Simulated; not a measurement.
# Ti4H3: one candidate of a structure search, part 4 of 4

Where does this trial cell of Ti4H3 go when cell and atoms are let free?

DFT PBE, scalar-relativistic, plane waves, PAW. Earlier steps stand in the parts before.

### Step 7. Variant: ecutwfc 550 eV, occupations.method fermi_dirac, occupations.width 0.005

Input file input.yaml:

```yaml
crystal:
  lattice:
    - [5.5574766712, 0.0, 0.0]
    - [-2.7787383356, 4.8129159782, 0.0]
    - [0.0, 0.0, 4.3528006409]
  atoms:
    - { symbol: Ti, position: [0.3333333333, 0.6666666667, 0.0] }
    - { symbol: Ti, position: [0.6666666667, 0.3333333333, 0.0] }
    - { symbol: Ti, position: [0.0, 0.0, 0.0] }
    - { symbol: Ti, position: [0.0, 0.0, 0.5] }
    - { symbol: H, position: [0.5, 0.0, 0.0] }
    - { symbol: H, position: [0.0, 0.5, 0.0] }
    - { symbol: H, position: [0.5, 0.5, 0.0] }
basis:
  ecutwfc: "550 eV"
kpoints:
  mp_grid: { grid: [12, 12, 10] }
hamiltonian:
  xc: pbe
scf:
  occupations: { method: fermi_dirac, width: 0.005 }
output:
  forces: true
  eigenvalues: true
  stress: true
relax:
  adjacent_minimum: "off"
  f_tol: 0.01
  max_steps: 80
  cell: { stress_tol: 0.05 }
```

Launch:

```sh
> dft run input.yaml --threads 1 --pin off --max-ram 2560MiB --backend cpu --events-out ev --progress --plain --runs-dir out
```

Output:

```text
Warning: RAYON_NUM_THREADS=1 ignored (pool sized by the plan → 1); use --threads N
Engine: dft, x86_64-unknown-linux-gnu
Pseudopotentials: kind: paw
Pseudopotential: Ti, paw, valence charge 12, recommended cutoff 420 eV (normal), Ti.paw
Pseudopotential: H, paw, valence charge 1, recommended cutoff 420 eV (normal), H.paw
Functional definition: PBE
  parameter kappa = 0.804
  parameter beta = 0.06672455060314922
  exchange = pbe_x(kappa = kappa, mu = beta*pi^2/3)
  correlation = pbe_c(beta = beta)
Crystal: 7 atoms, lattice volume = 116.427 Å³
Basis set: ecut = 550 eV, 3425 PW (Γ), exchange–correlation on 90×90×72 points (8 copies of the dense FFT grid, shifted against one another)
Bands: 33, of which v1, the nominal top of the filled ones, is band 26 counted from 1 (25 counted from 0)
Symmetry: 24 space group operations
Space group: P6/mmm (ITA 191), of the structure as read, at distance tolerance 4.9e-5 Å
k-points: 114 of 1440
Non-local potential: Ti, projectors of the file, l = 0: 3, l = 1: 2, l = 2: 3, l = 3: 1
Non-local potential: H, projectors of the file, l = 0: 2, l = 1: 1
PAW form: soft (Blöchl's): semilocal exchange-correlation on the pseudo side does not see the compensation charge
PAW one-centre angular grid: Ti, 590 points (default); XC on 64 Gauss nodes
PAW one-centre angular grid: H, 110 points (default); XC on 64 Gauss nodes
Initial density: superposition of atomic densities (neutral atoms: chi_scale 0, normalization atom), corrected by the library's trained network
Initial wavefunctions: pseudopotential atomic-orbital guess
Functional: x = pbe(κ = 0.804, μ = 0.2195149727645171), c = pbe(β = 0.06672455060314922)
SCF iter   1: F=—  HF=-10040.478761 eV  |F-HF|=—  |Δ(HF+E_count)|=         —  Δρ=1.24e-2  dr2=2.38e-1  ethr=1.77e-3  ⟨swp⟩=5.1  Hψ=15569  notcnv=0  defer=1
preconditioner: auto → Kerker (q_TF=auto, 2.378 Å⁻¹)  [metal: Δε(μ)=0.003 eV  Ē_g=3.317 eV  σ=0.005 eV  W_gap=0.14  n_scr=26 (ndim 8)  ℏωp=15.0 eV  f_vac=0.000  D(μ)=11.98/eV (n_scr^D=148)]
SCF iter   2: F=—  HF=-10040.443061 eV  |F-HF|=—  |Δ(HF+E_count)|=   3.57e-2  Δρ=5.74e-3  dr2=5.94e-2  ethr=4.67e-4  ⟨swp⟩=2.2  Hψ=5532  notcnv=0  defer=252
SCF iter   3: F=—  HF=-10040.435799 eV  |F-HF|=—  |Δ(HF+E_count)|=   7.26e-3  Δρ=1.95e-3  dr2=7.84e-3  ethr=1.16e-4  ⟨swp⟩=2.1  Hψ=4717  notcnv=0  defer=252
SCF iter   4: F=—  HF=-10040.435109 eV  |F-HF|=—  |Δ(HF+E_count)|=   6.89e-4  Δρ=5.68e-4  dr2=4.00e-4  ethr=1.54e-5  ⟨swp⟩=2.2  Hψ=4769  notcnv=0  defer=252
SCF iter   5: F=—  HF=-10040.435141 eV  |F-HF|=—  |Δ(HF+E_count)|=   3.13e-5  Δρ=2.12e-4  dr2=6.57e-5  ethr=7.83e-7  ⟨swp⟩=2.1  Hψ=4958  notcnv=0  defer=252
SCF iter   6: F=—  HF=-10040.435134 eV  |F-HF|=—  |Δ(HF+E_count)|=   6.57e-6  Δρ=5.24e-5  dr2=5.02e-6  ethr=1.29e-7  ⟨swp⟩=2.0  Hψ=4896  notcnv=0  defer=252
SCF iter   7: F=—  HF=-10040.435135 eV  |F-HF|=—  |Δ(HF+E_count)|=   1.02e-6  Δρ=1.69e-5  dr2=6.70e-7  ethr=9.84e-9  ⟨swp⟩=2.0  Hψ=4508  notcnv=0  defer=252
SCF iter   8: F=-10040.435135 eV  HF=-10040.435135 eV  |F-HF|=2.85e-8  |Δ(HF+E_count)|=   5.41e-8  Δρ=5.83e-6  dr2=7.68e-8  ethr=1.96e-10  ⟨swp⟩=9.9  Hψ=14197  notcnv=0
SCF 1 converged in 8 iterations: F = -10040.435135 eV  dr2 = 7.68e-8
relax step   1: F+E_penalty+E_count = -10040.43513521 eV  Δ(F+E_penalty+E_count) = +0.000e0 eV  max|allowed force component| = 7.435e-18 eV/Å  Δτ_max = 0.0000 Å  P = +0.463 GPa  Ω = 116.427 Å³  (8 SCF iters, dr2 threshold 1.00e-7 eV, accepted)
Crystal: 7 atoms, lattice volume = 117.028 Å³
Basis set: ecut = 550 eV, 3461 PW (Γ), exchange–correlation on 90×90×72 points (8 copies of the dense FFT grid, shifted against one another)
Initial density: handed on by an earlier stage of this run
Initial wavefunctions: those handed on with the density
iter 1 solved again at ethr=2.44e-5 eV; its pass at ethr=3.10e-3 eV (dr2=1.24e-2 eV) is discarded
SCF iter   1: F=—  HF=-10040.439850 eV  |F-HF|=—  |Δ(HF+E_count)|=         —  Δρ=1.96e-3  dr2=1.25e-2  ethr=2.44e-5  ⟨swp⟩=2.1  Hψ=19399  notcnv=0
preconditioner: auto → Kerker (q_TF=auto, 2.376 Å⁻¹)  [metal: Δε(μ)=0.004 eV  Ē_g=3.246 eV  σ=0.005 eV  W_gap=0.17  n_scr=26 (ndim 8)  ℏωp=15.0 eV  f_vac=0.000  D(μ)=14.64/eV (n_scr^D=216)]
SCF iter   2: F=—  HF=-10040.439126 eV  |F-HF|=—  |Δ(HF+E_count)|=   7.24e-4  Δρ=9.05e-4  dr2=2.90e-3  ethr=2.44e-5  ⟨swp⟩=2.1  Hψ=4507  notcnv=0
SCF iter   3: F=—  HF=-10040.438832 eV  |F-HF|=—  |Δ(HF+E_count)|=   2.95e-4  Δρ=3.21e-4  dr2=1.97e-4  ethr=5.68e-6  ⟨swp⟩=2.3  Hψ=4899  notcnv=0
SCF iter   4: F=—  HF=-10040.438793 eV  |F-HF|=—  |Δ(HF+E_count)|=   3.82e-5  Δρ=1.19e-4  dr2=2.16e-5  ethr=3.87e-7  ⟨swp⟩=2.1  Hψ=5464  notcnv=0
SCF iter   5: F=—  HF=-10040.438791 eV  |F-HF|=—  |Δ(HF+E_count)|=   1.98e-6  Δρ=3.51e-5  dr2=3.07e-6  ethr=4.23e-8  ⟨swp⟩=2.0  Hψ=4398  notcnv=0
SCF iter   6: F=-10040.438791 eV  HF=-10040.438791 eV  |F-HF|=1.09e-7  |Δ(HF+E_count)|=   2.17e-7  Δρ=1.28e-5  dr2=3.45e-7  ethr=1.37e-9  ⟨swp⟩=6.0  Hψ=14435  notcnv=0
SCF 2 converged in 6 iterations: F = -10040.438791 eV  dr2 = 3.45e-7
relax step   2: F+E_penalty+E_count = -10040.43879113 eV  Δ(F+E_penalty+E_count) = -3.656e-3 eV  max|allowed force component| = 9.087e-18 eV/Å  Δτ_max = 0.0000 Å  P = +0.211 GPa  Ω = 117.028 Å³  energy of the carried Pulay correction = -4.372e-5 eV  (6 SCF iters, dr2 threshold 7.00e-7 eV, accepted)
Crystal: 7 atoms, lattice volume = 117.568 Å³
iter 1 solved again at ethr=2.85e-5 eV; its pass at ethr=3.10e-3 eV (dr2=1.46e-2 eV) is discarded
SCF iter   1: F=—  HF=-10040.441510 eV  |F-HF|=—  |Δ(HF+E_count)|=         —  Δρ=2.12e-3  dr2=1.48e-2  ethr=2.85e-5  ⟨swp⟩=2.3  Hψ=19844  notcnv=0
preconditioner: auto → Kerker (q_TF=auto, 2.374 Å⁻¹)  [metal: Δε(μ)=0.003 eV  Ē_g=3.239 eV  σ=0.005 eV  W_gap=0.14  n_scr=26 (ndim 8)  ℏωp=14.9 eV  f_vac=0.000  D(μ)=14.96/eV (n_scr^D=216)]
SCF iter   2: F=—  HF=-10040.440650 eV  |F-HF|=—  |Δ(HF+E_count)|=   8.60e-4  Δρ=9.72e-4  dr2=3.37e-3  ethr=2.85e-5  ⟨swp⟩=2.2  Hψ=4520  notcnv=0
SCF iter   3: F=—  HF=-10040.440303 eV  |F-HF|=—  |Δ(HF+E_count)|=   3.47e-4  Δρ=2.82e-4  dr2=1.53e-4  ethr=6.61e-6  ⟨swp⟩=2.3  Hψ=4815  notcnv=0
SCF iter   4: F=—  HF=-10040.440271 eV  |F-HF|=—  |Δ(HF+E_count)|=   3.16e-5  Δρ=1.31e-4  dr2=2.75e-5  ethr=3.01e-7  ⟨swp⟩=2.2  Hψ=5534  notcnv=0
SCF iter   5: F=—  HF=-10040.440269 eV  |F-HF|=—  |Δ(HF+E_count)|=   2.27e-6  Δρ=3.51e-5  dr2=2.96e-6  ethr=5.40e-8  ⟨swp⟩=2.0  Hψ=4366  notcnv=0
SCF iter   6: F=-10040.440269 eV  HF=-10040.440269 eV  |F-HF|=9.09e-8  |Δ(HF+E_count)|=   1.36e-7  Δρ=1.26e-5  dr2=3.11e-7  ethr=1.37e-9  ⟨swp⟩=5.8  Hψ=14423  notcnv=0
SCF 3 converged in 6 iterations: F = -10040.440269 eV  dr2 = 3.11e-7
relax step   3: F+E_penalty+E_count = -10040.44026881 eV  Δ(F+E_penalty+E_count) = -1.478e-3 eV  max|allowed force component| = 1.619e-17 eV/Å  Δτ_max = 0.0000 Å  P = +0.014 GPa  Ω = 117.568 Å³  energy of the carried Pulay correction = -8.471e-5 eV  (6 SCF iters, dr2 threshold 7.00e-7 eV, accepted)
Initial wavefunctions: pseudopotential atomic-orbital guess (no wavefunctions were taken with the density)
iter 1 solved again at ethr=2.26e-7 eV; its pass at ethr=3.10e-3 eV (dr2=1.15e-4 eV) is discarded
SCF iter   1: F=—  HF=-10040.440324 eV  |F-HF|=—  |Δ(HF+E_count)|=         —  Δρ=5.62e-5  dr2=3.62e-7  ethr=2.26e-7  ⟨swp⟩=3.5  Hψ=24799  notcnv=0
preconditioner: auto → Kerker (q_TF=auto, 2.374 Å⁻¹)  [metal: Δε(μ)=0.005 eV  Ē_g=3.242 eV  σ=0.005 eV  W_gap=0.22  n_scr=26 (ndim 8)  ℏωp=14.9 eV  f_vac=0.000  D(μ)=16.65/eV (n_scr^D=276)]
SCF iter   2: F=—  HF=-10040.440348 eV  |F-HF|=—  |Δ(HF+E_count)|=   2.41e-5  Δρ=2.87e-5  dr2=1.83e-7  ethr=7.09e-10  ⟨swp⟩=2.1  Hψ=4714  notcnv=0
SCF iter   3: F=—  HF=-10040.440360 eV  |F-HF|=—  |Δ(HF+E_count)|=   1.24e-5  Δρ=4.88e-6  dr2=4.95e-8  ethr=3.58e-10  ⟨swp⟩=1.9  Hψ=4046  notcnv=0
SCF iter   4: F=—  HF=-10040.440360 eV  |F-HF|=—  |Δ(HF+E_count)|=   1.25e-7  Δρ=3.48e-6  dr2=1.05e-8  ethr=9.71e-11  ⟨swp⟩=2.0  Hψ=4390  notcnv=0
SCF iter   5: F=—  HF=-10040.440360 eV  |F-HF|=—  |Δ(HF+E_count)|=   1.17e-7  Δρ=1.02e-6  dr2=8.03e-10  ethr=2.06e-11  ⟨swp⟩=2.0  Hψ=4411  notcnv=0
SCF iter   6: F=-10040.440360 eV  HF=-10040.440360 eV  |F-HF|=8.55e-11  |Δ(HF+E_count)|=   7.67e-9  Δρ=1.90e-7  dr2=4.43e-11  ethr=1.00e-12  ⟨swp⟩=3.5  Hψ=14610  notcnv=0
SCF 4 converged in 6 iterations: F = -10040.440360 eV  dr2 = 4.43e-11
relax step   4: F+E_penalty+E_count = -10040.44036036 eV  Δ(F+E_penalty+E_count) = -9.155e-5 eV  max|allowed force component| = 1.768e-17 eV/Å  Δτ_max = 0.0000 Å  P = +0.014 GPa  Ω = 117.568 Å³  stress off target by 4.38e-2 GPa  SCF on the basis re-selected at this cell (its energy is not comparable with the rows above)  (6 SCF iters)
basis re-selected at this cell: Δ(F+E_penalty+E_count) = -9.155e-5 eV, ΔP = +0.000 GPa vs the last step (what re-selecting the basis moved, of the pressure what is left beyond the Pulay correction that the steps carried, after the strain that the cell walked since its last selection, with what the two solves' SCF thresholds leave and, on support functions, any second-order correction that the steps lacked; it is no measure of the basis error at this ecutwfc). This SCF's stress stands 4.38e-2 GPa from its target on what of the cell is left free (relax.cell.stress_tol is 5.00e-2 GPa) and its largest allowed force component is 1.77e-17 eV/Å (relax.f_tol is 1.00e-2 eV/Å): within both
SCF converged after 6 iterations
Free energy (F): -10040.440360 eV
Harris-Foulkes:  -10040.440360 eV  (|F-HF|=8.55e-11)
Internal energy: -10040.438979 eV  (E = F + TS)
E sigma→0 (E₀):  -10040.439670 eV
Entropy (-TS):   -0.001382 eV (-0.197 meV/atom)
Fermi energy:    6.728911 eV
--- Per-component energies (eV) ---
  E_band       = -949.705869
  E_kinetic    = 1133.270802
  E_local      = -5100.165710  (includes V_loc(G=0)·N_el)
  E_nonlocal   = 44.365137
  E_hartree    = 2091.206339
  E_xc         = -412.939143
  E_vxc        = -517.384636  (∫ρ·V_xc dr)
  E_paw        = -4196.373286  (= ΣΔE_a)
  E_vpaw       = -692.203506  (= ΣTr[D̂ρ^β])
  E_aug_tail   = -0.000478  (compensation charges beyond the density's cutoff)
  E_ewald      = -3599.802640
  E_smearing   = -0.001382  (= −TS)
  E_closure    = 0.000000  (closes the sum)
  Σ components = -10040.440360   (vs F -10040.440360, Δ=0.00e0)
--- Forces (eV/Å), atoms counted from 1 ---
  atom   1  Ti     0.00000000    -0.00000000    -0.00000000
  atom   2  Ti    -0.00000000     0.00000000     0.00000000
  atom   3  Ti     0.00000000     0.00000000     0.00000000
  atom   4  Ti     0.00000000     0.00000000     0.00000000
  atom   5  H      0.00000000     0.00000000     0.00000000
  atom   6  H      0.00000000    -0.00000000     0.00000000
  atom   7  H      0.00000000     0.00000000     0.00000000
  max |Σ_I F_I| component: 1.73e-18 eV/Å
--- Stress (GPa, compression-positive) ---
       -0.000221      -0.000000      -0.000000
       -0.000000      -0.000221       0.000000
       -0.000000       0.000000       0.043832
  P = ⅓ Tr σ = 0.0145 GPa (0.145 kbar)
--- Band table (eV; the first three rows and the last of 114) ---
  k-point 0: bands = ["-50.4267", "-50.3980", "-50.1654", "-49.4184", "-27.5344", "-26.8664", "-26.8464", "-26.7185", "-26.7185", "-26.5626", "-26.5626", "-26.4550", "-26.4550", "-25.9056", "-25.9056", "-24.3304", "-0.2114", "2.2336", "2.2336", "4.8433", "5.3380", "5.3380", "5.5591", "6.2100", "6.2100", "6.8693", "6.8693", "7.2417", "7.2417", "7.5454", "8.3012", "8.3012", "8.7651"]
  k-point 1: bands = ["-50.4267", "-50.3980", "-50.1511", "-49.4349", "-27.4634", "-26.8667", "-26.8466", "-26.7185", "-26.7185", "-26.5610", "-26.5610", "-26.4481", "-26.4481", "-25.9149", "-25.9149", "-24.4178", "-0.1815", "2.2438", "2.2438", "4.9693", "5.4006", "5.4006", "5.5917", "6.2315", "6.2315", "6.8217", "6.8217", "7.2744", "7.2744", "7.5989", "8.2858", "8.2858", "8.7361"]
  k-point 2: bands = ["-50.4266", "-50.3979", "-50.1100", "-49.4818", "-27.2558", "-26.8673", "-26.8472", "-26.7184", "-26.7184", "-26.5574", "-26.5574", "-26.4281", "-26.4281", "-25.9408", "-25.9408", "-24.6679", "-0.1011", "2.2708", "2.2708", "5.1712", "5.5689", "5.5689", "5.8465", "6.3034", "6.3034", "6.7081", "6.7081", "7.3552", "7.3552", "7.7450", "8.2474", "8.2474", "8.6254"]
  k-point 113: bands = ["-50.4121", "-50.4121", "-49.9503", "-49.6568", "-26.8593", "-26.8593", "-26.7292", "-26.6368", "-26.6368", "-26.5326", "-26.3561", "-26.3561", "-26.1155", "-26.0271", "-26.0271", "-25.9166", "1.2760", "1.2760", "2.3582", "5.3097", "5.6888", "5.8302", "5.8302", "6.5116", "6.5116", "7.6455", "7.6455", "7.8205", "7.8205", "8.2369", "8.3275", "8.3275", "8.3875"]
--- Relaxed structure (3 steps of the walk, 3 accepted, 1 SCFs on fresh bases) ---
  F+E_penalty+E_count = -10040.44036036 eV   max|allowed force component| = 1.768e-17 eV/Å   (the final SCF, on the basis selected at the relaxed cell)
  cell:  # Å, volume = 117.5683 Å³
    - [5.555500943535624, 0.0, 0.0]
    - [-2.777750471767812, 4.8112049478502685, 0.0]
    - [0.0, 0.0, 4.3985876908049795]
  atoms:
    - { symbol: Ti, position: [0.3333333333333333, 0.6666666666666667, 0.0] }
    - { symbol: Ti, position: [0.6666666666666666, 0.3333333333333333, 0.0] }
    - { symbol: Ti, position: [1.374947486988501e-35, -7.41365349862982e-36, 0.0] }
    - { symbol: Ti, position: [9.589174598929917e-36, 5.924968057137887e-36, 0.5] }
    - { symbol: H, position: [0.49999999999999994, -4.0789981096878944e-36, 0.0] }
    - { symbol: H, position: [2.7755575615628914e-17, 0.5, 0.0] }
    - { symbol: H, position: [0.5, 0.5, 0.0] }
```

Run time: 63 s. Hardware: 1 thread of Intel Xeon 6975P-C (Granite Rapids), shared host; peak memory 0.78 GiB.

| run | ending | energy change | pressure (GPa) | gap (eV) | force (eV/Å) | cycles | time |
| --- | --- | --- | --- | --- | --- | --- | --- |
| step 6 | converged | 0 | 0.0 | 0.00 | 0.00 | - | 52 s |
| variant | converged | -1.0 meV/atom (σ→0) | 0.0 | 0.00 | 0.00 | 26 | 63 s |

Changing the cutoff and smearing moves the energy by -1.0 meV/atom (σ→0 values), and the final volume goes from 117.65 to 117.57 Å³. More than one kind of setting changed, and this run alone doesn't tell their shares apart.

### Step 8. Summary of results

This closing draws on all 4 parts. Changes of volume or cell count from the first structure of part 1.

| quantity | value |
| --- | --- |
| symmetry at the end (tolerance 0.05 Å) | space group P6/mmm (No. 191) |
| conventional cell | a = 5.556 Å, b = 5.556 Å, c = 4.400 Å, α = 90.00°, β = 90.00°, γ = 120.00° |
| volume | 16.81 Å³/atom |
| energy over the elements (uncorrected; H, N, O, F and Cl as molecules) | +0.84 eV/atom |
| gap on the mesh | none (metal) |

In words: The space group P6/mmm (No. 191) is kept, and the volume per atom grows by 43.4 % from the first guess. With a positive formation energy it can't be a ground state. No finished test with a distortion of lower symmetry is shown, so the end may be a saddle point. Other magnetic orders were not searched.
